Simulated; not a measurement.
# B3F: a trial structure relaxed, part 3 of 4

Where does B3F go from the start given, anti-BiF3 (D0_3) type (Fm-3m, No. 225)?

DFT PBE, scalar-relativistic, plane waves, PAW. Earlier steps stand in the parts before.

### Step 4. The relaxation

input.yaml

```yaml
crystal:
  lattice:
    - [0.0, 2.4646947292, 2.4646947292]
    - [2.4646947292, 0.0, 2.4646947292]
    - [2.4646947292, 2.4646947292, 0.0]
  atoms:
    - { symbol: B, position: [0.5, 0.5, 0.5] }
    - { symbol: B, position: [0.25, 0.25, 0.25] }
    - { symbol: B, position: [0.75, 0.75, 0.75] }
    - { symbol: F, position: [0.0, 0.0, 0.0] }
basis:
  ecutwfc: 420
kpoints:
  mp_grid: { grid: [16, 16, 16] }
hamiltonian:
  xc: pbe
scf:
  occupations: { method: gaussian, width: 0.1 }
output:
  forces: true
  stress: true
  eigenvalues: true
relax:
  adjacent_minimum: "off"
  f_tol: 0.01
  max_steps: 80
  cell: { stress_tol: 0.05 }
```

On the command line:

```bash
> dft run input.yaml --threads 1 --pin off --max-ram 2560MiB --backend cpu --events-out ev --progress --plain --runs-dir out
```

The log of the run:

```text
Warning: RAYON_NUM_THREADS=1 ignored (pool sized by the plan → 1); use --threads N
Engine: dft, aarch64-unknown-linux-gnu
Pseudopotentials: kind: paw
Pseudopotential: B, paw, valence charge 3, recommended cutoff 420 eV (normal), B.paw
Pseudopotential: F, paw, valence charge 7, recommended cutoff 420 eV (normal), F.paw
Functional definition: PBE
  parameter kappa = 0.804
  parameter beta = 0.06672455060314922
  exchange = pbe_x(kappa = kappa, mu = beta*pi^2/3)
  correlation = pbe_c(beta = beta)
Crystal: 4 atoms, lattice volume = 29.945 Å³
Basis set: ecut = 420 eV, 561 PW (Γ), exchange–correlation on 48×48×48 points (8 copies of the dense FFT grid, shifted against one another)
Bands: 12, of which v1, the nominal top of the filled ones, is band 8 counted from 1 (7 counted from 0)
Symmetry: 48 space group operations
Space group: Fm-3m (ITA 225), of the structure as read, at distance tolerance 3.1e-5 Å
k-points: 145 of 4096
Non-local potential: B, projectors of the file, l = 0: 2, l = 1: 2, l = 2: 1
Non-local potential: F, projectors of the file, l = 0: 2, l = 1: 2, l = 2: 1
PAW form: soft (Blöchl's): semilocal exchange-correlation on the pseudo side does not see the compensation charge
PAW one-centre angular grid: B, 110 points (default); XC on 64 Gauss nodes
PAW one-centre angular grid: F, 110 points (default); XC on 64 Gauss nodes
Initial density: superposition of atomic densities (neutral atoms: chi_scale 0, normalization atom), corrected by the library's trained network
Initial wavefunctions: pseudopotential atomic-orbital guess
Functional: x = pbe(κ = 0.804, μ = 0.2195149727645171), c = pbe(β = 0.06672455060314922)
SCF iter   1: F=—  HF=-1267.374168 eV  |F-HF|=—  |Δ(HF+E_count)|=         —  Δρ=2.05e-2  dr2=1.34e-1  ethr=1.77e-3  ⟨swp⟩=5.0  Hψ=9023  notcnv=0
preconditioner: auto → none  [metal: Δε(μ)=0.010 eV  Ē_g=11.563 eV  σ=0.100 eV  W_gap=0.06  n_scr=8 (ndim 8)  ℏωp=27.1 eV  f_vac=0.000  D(μ)=1.19/eV (n_scr^D=14)  sad-step TF]
SCF iter   2: F=—  HF=-1267.356854 eV  |F-HF|=—  |Δ(HF+E_count)|=   1.73e-2  Δρ=1.11e-2  dr2=4.69e-2  ethr=8.38e-4  ⟨swp⟩=1.1  Hψ=2908  notcnv=0
SCF iter   3: F=—  HF=-1267.346733 eV  |F-HF|=—  |Δ(HF+E_count)|=   1.01e-2  Δρ=7.99e-4  dr2=2.83e-4  ethr=2.93e-4  ⟨swp⟩=2.3  Hψ=2441  notcnv=0
SCF iter   4: F=—  HF=-1267.346632 eV  |F-HF|=—  |Δ(HF+E_count)|=   1.01e-4  Δρ=6.48e-5  dr2=3.10e-7  ethr=1.77e-6  ⟨swp⟩=2.4  Hψ=2650  notcnv=0
SCF iter   5: F=—  HF=-1267.346634 eV  |F-HF|=—  |Δ(HF+E_count)|=   2.07e-6  Δρ=1.79e-5  dr2=1.12e-7  ethr=1.94e-9  ⟨swp⟩=2.0  Hψ=2866  notcnv=0
SCF iter   6: F=-1267.346634 eV  HF=-1267.346634 eV  |F-HF|=1.46e-9  |Δ(HF+E_count)|=   2.66e-8  Δρ=3.04e-6  dr2=1.90e-9  ethr=6.25e-10  ⟨swp⟩=4.0  Hψ=5262  notcnv=0
SCF 1 converged in 6 iterations: F = -1267.346634 eV  dr2 = 1.90e-9
relax step   1: F+E_penalty+E_count = -1267.34663403 eV  Δ(F+E_penalty+E_count) = +0.000e0 eV  max|allowed force component| = 3.932e-17 eV/Å  Δτ_max = 0.0000 Å  P = +0.539 GPa  Ω = 29.945 Å³  (6 SCF iters, dr2 threshold 1.00e-7 eV, accepted)
Crystal: 4 atoms, lattice volume = 30.007 Å³
Initial density: handed on by an earlier stage of this run
Initial wavefunctions: those handed on with the density
iter 1 solved again at ethr=4.45e-7 eV; its pass at ethr=3.10e-3 eV (dr2=7.13e-5 eV) is discarded
SCF iter   1: F=—  HF=-1267.346596 eV  |F-HF|=—  |Δ(HF+E_count)|=         —  Δρ=3.93e-4  dr2=7.49e-5  ethr=4.45e-7  ⟨swp⟩=1.0  Hψ=10285  notcnv=0
preconditioner: auto → none  [metal: Δε(μ)=0.007 eV  Ē_g=11.402 eV  σ=0.100 eV  W_gap=0.04  n_scr=8 (ndim 8)  ℏωp=27.1 eV  f_vac=0.000  D(μ)=1.01/eV (n_scr^D=8)]
SCF iter   2: F=—  HF=-1267.346579 eV  |F-HF|=—  |Δ(HF+E_count)|=   1.63e-5  Δρ=1.20e-4  dr2=6.39e-6  ethr=4.45e-7  ⟨swp⟩=2.2  Hψ=2322  notcnv=0
SCF iter   3: F=—  HF=-1267.346577 eV  |F-HF|=—  |Δ(HF+E_count)|=   2.13e-6  Δρ=3.13e-5  dr2=4.35e-7  ethr=3.99e-8  ⟨swp⟩=1.2  Hψ=1904  notcnv=0
iter 4 did not close the SCF: its close was put off for the readings that it lacked (scf_convergence_deferred on its scf_iter line)
SCF iter   4: F=-1267.346577 eV  HF=-1267.346577 eV  |F-HF|=2.70e-10  |Δ(HF+E_count)|=   1.47e-7  Δρ=3.09e-6  dr2=9.37e-10  ethr=2.72e-9  ⟨swp⟩=2.3  Hψ=2686  notcnv=0
iter 5 did not close the SCF: its close was put off for the readings that it lacked (scf_convergence_deferred on its scf_iter line)
SCF iter   5: F=-1267.346577 eV  HF=-1267.346577 eV  |F-HF|=5.93e-11  |Δ(HF+E_count)|=  4.07e-10  Δρ=7.66e-7  dr2=1.10e-10  ethr=5.86e-12  ⟨swp⟩=2.4  Hψ=2795  notcnv=0
SCF iter   6: F=-1267.346577 eV  HF=-1267.346577 eV  |F-HF|=2.05e-12  |Δ(HF+E_count)|=  6.82e-13  Δρ=9.40e-8  dr2=2.24e-12  ethr=1.00e-12  ⟨swp⟩=1.0  Hψ=4357  notcnv=0
SCF 2 converged in 6 iterations: F = -1267.346577 eV  dr2 = 2.24e-12
relax step   2: F+E_penalty+E_count = -1267.34657697 eV  Δ(F+E_penalty+E_count) = +5.706e-5 eV  max|allowed force component| = 1.353e-16 eV/Å  Δτ_max = 0.0000 Å  P = +0.175 GPa  Ω = 30.007 Å³  energy of the carried Pulay correction = -1.955e-4 eV  (6 SCF iters, dr2 threshold 4.00e-7 eV, accepted)
Crystal: 4 atoms, lattice volume = 30.037 Å³
iter 1 solved again at ethr=1.04e-7 eV; its pass at ethr=3.10e-3 eV (dr2=1.67e-5 eV) is discarded
SCF iter   1: F=—  HF=-1267.346502 eV  |F-HF|=—  |Δ(HF+E_count)|=         —  Δρ=1.90e-4  dr2=1.75e-5  ethr=1.04e-7  ⟨swp⟩=1.0  Hψ=10280  notcnv=0
preconditioner: auto → none  [metal: Δε(μ)=0.007 eV  Ē_g=11.393 eV  σ=0.100 eV  W_gap=0.04  n_scr=8 (ndim 8)  ℏωp=27.1 eV  f_vac=0.000  D(μ)=1.01/eV (n_scr^D=8)]
SCF iter   2: F=—  HF=-1267.346500 eV  |F-HF|=—  |Δ(HF+E_count)|=   2.29e-6  Δρ=5.79e-5  dr2=1.49e-6  ethr=1.04e-7  ⟨swp⟩=2.2  Hψ=2321  notcnv=0
SCF iter   3: F=—  HF=-1267.346499 eV  |F-HF|=—  |Δ(HF+E_count)|=   4.95e-7  Δρ=1.52e-5  dr2=1.02e-7  ethr=9.33e-9  ⟨swp⟩=1.2  Hψ=1902  notcnv=0
iter 4 did not close the SCF: its close was put off for the readings that it lacked (scf_convergence_deferred on its scf_iter line)
SCF iter   4: F=-1267.346499 eV  HF=-1267.346499 eV  |F-HF|=5.78e-11  |Δ(HF+E_count)|=   3.44e-8  Δρ=1.49e-6  dr2=2.27e-10  ethr=6.40e-10  ⟨swp⟩=2.3  Hψ=2684  notcnv=0
iter 5 did not close the SCF: its close was put off for the readings that it lacked (scf_convergence_deferred on its scf_iter line)
SCF iter   5: F=-1267.346499 eV  HF=-1267.346499 eV  |F-HF|=1.36e-11  |Δ(HF+E_count)|=  1.16e-10  Δρ=3.76e-7  dr2=2.62e-11  ethr=1.42e-12  ⟨swp⟩=2.3  Hψ=2775  notcnv=0
SCF iter   6: F=-1267.346499 eV  HF=-1267.346499 eV  |F-HF|=6.82e-13  |Δ(HF+E_count)|=  2.27e-13  Δρ=4.35e-8  dr2=4.94e-13  ethr=1.00e-12  ⟨swp⟩=1.0  Hψ=4060  notcnv=0
SCF 3 converged in 6 iterations: F = -1267.346499 eV  dr2 = 4.94e-13
relax step   3: F+E_penalty+E_count = -1267.34649924 eV  Δ(F+E_penalty+E_count) = +7.773e-5 eV  max|allowed force component| = 1.365e-16 eV/Å  Δτ_max = 0.0000 Å  P = +0.001 GPa  Ω = 30.037 Å³  energy of the carried Pulay correction = -2.896e-4 eV  (6 SCF iters, dr2 threshold 7.67e-8 eV, accepted)
Initial wavefunctions: pseudopotential atomic-orbital guess (no wavefunctions were taken with the density)
iter 1 solved again at ethr=1.38e-8 eV; its pass at ethr=3.10e-3 eV (dr2=2.21e-6 eV) is discarded
SCF iter   1: F=—  HF=-1267.346829 eV  |F-HF|=—  |Δ(HF+E_count)|=         —  Δρ=2.92e-5  dr2=3.80e-8  ethr=1.38e-8  ⟨swp⟩=3.1  Hψ=14300  notcnv=0
preconditioner: auto → none  [metal: Δε(μ)=0.007 eV  Ē_g=11.391 eV  σ=0.100 eV  W_gap=0.04  n_scr=8 (ndim 8)  ℏωp=27.1 eV  f_vac=0.000  D(μ)=1.01/eV (n_scr^D=8)]
SCF iter   2: F=—  HF=-1267.346831 eV  |F-HF|=—  |Δ(HF+E_count)|=   1.74e-6  Δρ=1.19e-5  dr2=5.16e-9  ethr=2.37e-10  ⟨swp⟩=2.0  Hψ=2808  notcnv=0
SCF iter   3: F=—  HF=-1267.346831 eV  |F-HF|=—  |Δ(HF+E_count)|=   8.00e-9  Δρ=2.22e-6  dr2=2.46e-10  ethr=3.23e-11  ⟨swp⟩=2.1  Hψ=2749  notcnv=0
iter 4 did not close the SCF: its close was put off for the readings that it lacked (scf_convergence_deferred on its scf_iter line)
SCF iter   4: F=-1267.346831 eV  HF=-1267.346831 eV  |F-HF|=2.27e-12  |Δ(HF+E_count)|=  4.06e-10  Δρ=2.83e-7  dr2=1.56e-11  ethr=1.54e-12  ⟨swp⟩=2.0  Hψ=2900  notcnv=0
iter 5 did not close the SCF: its close was put off for the readings that it lacked (scf_convergence_deferred on its scf_iter line)
SCF iter   5: F=-1267.346831 eV  HF=-1267.346831 eV  |F-HF|=4.55e-13  |Δ(HF+E_count)|=  3.64e-12  Δρ=7.50e-8  dr2=1.06e-12  ethr=1.00e-12  ⟨swp⟩=1.0  Hψ=1740  notcnv=0
iter 6 did not close the SCF: its close was put off for the readings that it lacked (scf_convergence_deferred on its scf_iter line)
SCF iter   6: F=-1267.346831 eV  HF=-1267.346831 eV  |F-HF|=0.00e0  |Δ(HF+E_count)|=    0.00e0  Δρ=6.89e-9  dr2=5.98e-15  ethr=1.00e-12  ⟨swp⟩=1.0  Hψ=1740  notcnv=0
iter 7 did not close the SCF: its close was put off for the readings that it lacked (scf_convergence_deferred on its scf_iter line)
SCF iter   7: F=-1267.346831 eV  HF=-1267.346831 eV  |F-HF|=2.27e-13  |Δ(HF+E_count)|=  2.27e-13  Δρ=1.44e-9  dr2=7.90e-16  ethr=1.00e-12  ⟨swp⟩=1.0  Hψ=1740  notcnv=0
SCF iter   8: F=-1267.346831 eV  HF=-1267.346831 eV  |F-HF|=0.00e0  |Δ(HF+E_count)|=  2.27e-13  Δρ=1.33e-10  dr2=4.38e-18  ethr=1.00e-12  ⟨swp⟩=1.0  Hψ=4060  notcnv=0
SCF 4 converged in 8 iterations: F = -1267.346831 eV  dr2 = 4.38e-18
relax step   4: F+E_penalty+E_count = -1267.34683112 eV  Δ(F+E_penalty+E_count) = -3.319e-4 eV  max|allowed force component| = 1.712e-16 eV/Å  Δτ_max = 0.0000 Å  P = +0.022 GPa  Ω = 30.037 Å³  stress off target by 2.18e-2 GPa  SCF on the basis re-selected at this cell (its energy is not comparable with the rows above)  (8 SCF iters)
basis re-selected at this cell: Δ(F+E_penalty+E_count) = -3.319e-4 eV, ΔP = +0.021 GPa vs the last step (what re-selecting the basis moved, of the pressure what is left beyond the Pulay correction that the steps carried, after the strain that the cell walked since its last selection, with what the two solves' SCF thresholds leave and, on support functions, any second-order correction that the steps lacked; it is no measure of the basis error at this ecutwfc). This SCF's stress stands 2.18e-2 GPa from its target on what of the cell is left free (relax.cell.stress_tol is 5.00e-2 GPa) and its largest allowed force component is 1.71e-16 eV/Å (relax.f_tol is 1.00e-2 eV/Å): within both
SCF converged after 8 iterations
Free energy (F): -1267.346831 eV
Harris-Foulkes:  -1267.346831 eV  (|F-HF|=0.00e0)
Internal energy: -1267.341777 eV  (E = F + TS)
E sigma→0 (E₀):  -1267.344304 eV
Entropy (-TS):   -0.005054 eV (-1.264 meV/atom)
Fermi energy:    8.662536 eV
--- Per-component energies (eV) ---
  E_band       = 24.032780
  E_kinetic    = 332.327256
  E_local      = -586.209240  (includes V_loc(G=0)·N_el)
  E_nonlocal   = 112.236700
  E_hartree    = 224.025624
  E_xc         = -170.169260
  E_vxc        = -209.192716  (∫ρ·V_xc dr)
  E_paw        = -435.319650  (= ΣΔE_a)
  E_vpaw       = -73.182513  (= ΣTr[D̂ρ^β])
  E_aug_tail   = 0.002046  (compensation charges beyond the density's cutoff)
  E_ewald      = -744.235252
  E_smearing   = -0.005054  (= −TS)
  E_closure    = 0.000000  (closes the sum)
  Σ components = -1267.346831   (vs F -1267.346831, Δ=0.00e0)
--- Forces (eV/Å), atoms counted from 1 ---
  atom   1  B      0.00000000     0.00000000     0.00000000
  atom   2  B     -0.00000000    -0.00000000    -0.00000000
  atom   3  B      0.00000000     0.00000000     0.00000000
  atom   4  F      0.00000000    -0.00000000     0.00000000
  max |Σ_I F_I| component: 7.40e-17 eV/Å
--- Stress (GPa, compression-positive) ---
        0.021763      -0.000000      -0.000000
       -0.000000       0.021763       0.000000
       -0.000000      -0.000000       0.021763
  P = ⅓ Tr σ = 0.0218 GPa (0.218 kbar)
--- Band table (eV; the first three rows and the last of 145) ---
  k-point 0: bands = ["-15.2097", "-1.9287", "3.4793", "3.4793", "3.4793", "8.7003", "8.7003", "8.7003", "10.1119", "10.1119", "10.1119", "11.0912"]
  k-point 1: bands = ["-15.1973", "-1.9490", "3.4392", "3.4517", "3.4517", "8.2620", "8.6663", "8.6663", "10.1637", "10.1637", "10.3229", "11.4263"]
  k-point 2: bands = ["-15.1617", "-2.0072", "3.3063", "3.3789", "3.3789", "7.6069", "8.5366", "8.5366", "10.3567", "10.3567", "10.4129", "12.3126"]
  k-point 144: bands = ["-14.7584", "-0.4658", "-0.4658", "-0.1105", "5.3413", "5.5592", "7.5451", "7.5451", "11.2903", "11.2903", "16.3141", "16.5248"]
--- Relaxed structure (3 steps of the walk, 3 accepted, 1 SCFs on fresh bases) ---
  F+E_penalty+E_count = -1267.34683112 eV   max|allowed force component| = 1.712e-16 eV/Å   (the final SCF, on the basis selected at the relaxed cell)
  cell:  # Å, volume = 30.0368 Å³
    - [7.260905146876216e-34, 2.467219463521074, 2.467219463521074]
    - [2.467219463521074, 5.6845244241991426e-34, 2.467219463521074]
    - [2.467219463521074, 2.467219463521074, 6.194061627488702e-34]
  atoms:
    - { symbol: B, position: [0.5, 0.5, 0.5] }
    - { symbol: B, position: [0.25, 0.25, 0.25] }
    - { symbol: B, position: [0.7500000000000001, 0.7500000000000001, 0.7500000000000001] }
    - { symbol: F, position: [2.210425664511957e-35, -6.961950568203943e-35, -2.0323706627676108e-35] }
```

It took 20 s on 1 thread of Arm Neoverse N1, shared host; peak memory 0.33 GiB.

Step by step:

| step | E - E(step 1) (eV/cell) | largest force component (eV/Å) | pressure (GPa) | volume (Å³) |
| --- | --- | --- | --- | --- |
| 1 | 0.0000 | 0.0000 | 0.54 | 29.94 |
| 2 | 0.0001 | 0.0000 | 0.18 | 30.01 |
| 3 | 0.0001 | 0.0000 | 0.00 | 30.04 |
| 4 | -0.0002 | 0.0000 | 0.02 | 30.04 |

Step 1 is the start. Step 4 repeats the geometry before it on a plane-wave basis chosen anew for that cell, so its energy need not be comparable with the rows above.

Lengths and angles in the start's conventional setting:

|  | before | after | change |
| --- | --- | --- | --- |
| a (Å) | 4.929 | 4.934 | +0.1 % |
| b (Å) | 4.929 | 4.934 | +0.1 % |
| c (Å) | 4.929 | 4.934 | +0.1 % |
| volume (Å³/atom) | 7.49 | 7.51 | +0.3 % |
| shortest distance (Å) | 2.134 | 2.137 | +0.1 % |
| space group (0.01 Å) | Fm-3m | Fm-3m | same |

The run keeps the 48 symmetry operations of the start, so it could not have lowered the symmetry.

### Step 5. Stability test: the unmoved cell on a coarse mesh

input.yaml

```yaml
crystal:
  lattice:
    - [0.0, -2.4672194635, -2.4672194635]
    - [-2.4672194635, 0.0, -2.4672194635]
    - [2.4672194635, 2.4672194635, -4.934438927]
  atoms:
    - { symbol: B, position: [0.25, 0.25, 0.25] }
    - { symbol: B, position: [0.75, 0.75, 0.75] }
    - { symbol: B, position: [0.625, 0.625, 0.125] }
    - { symbol: B, position: [0.125, 0.125, 0.625] }
    - { symbol: B, position: [0.875, 0.875, 0.375] }
    - { symbol: B, position: [0.375, 0.375, 0.875] }
    - { symbol: F, position: [0.5, 0.5, 0.5] }
    - { symbol: F, position: [1.0, 1.0, 1.0] }
basis:
  ecutwfc: 420
kpoints:
  mp_grid: { grid: [12, 12, 12] }
hamiltonian:
  xc: pbe
scf:
  occupations: { method: gaussian, width: 0.1 }
output:
  forces: true
  stress: true
  eigenvalues: true
```

On the command line:

```bash
> dft run input.yaml --threads 1 --pin off --max-ram 2560MiB --backend cpu --events-out ev --progress --plain --runs-dir out
```

The log of the run, cut to the lines that bear on the results:

```text
[...]
SCF converged after 7 iterations
Free energy (F): -2534.689799 eV
[...]
E sigma→0 (E₀):  -2534.683302 eV
Entropy (-TS):   -0.012992 eV (-1.624 meV/atom)
Fermi energy:    8.682337 eV
[...]
--- Forces (eV/Å), atoms counted from 1 ---
  atom   1  B     -0.00000000     0.00000000     0.00000000
  atom   2  B      0.00000000    -0.00000000    -0.00000000
  atom   3  B      0.00063646     0.00063646    -0.00063646
[...]
  atom   6  B     -0.00063646    -0.00063646     0.00063646
  atom   7  F     -0.00000000     0.00000000     0.00000000
  atom   8  F     -0.00000000    -0.00000000    -0.00000000
[...]
--- Stress (GPa, compression-positive) ---
        0.076376      -0.034157       0.034157
       -0.034157       0.076376       0.034157
        0.034157       0.034157       0.076376
  P = ⅓ Tr σ = 0.0764 GPa (0.764 kbar)
--- Band table (eV; the first three rows and the last of 189) ---
[... band rows left out ...]
[...]
```

Wall time 21 s (1 thread of Arm Neoverse N1, shared host); peak memory 0.46 GiB.

The cell is 2 times the relaxed one, so that distortions of longer period can show.

[end of part 3 of 4]
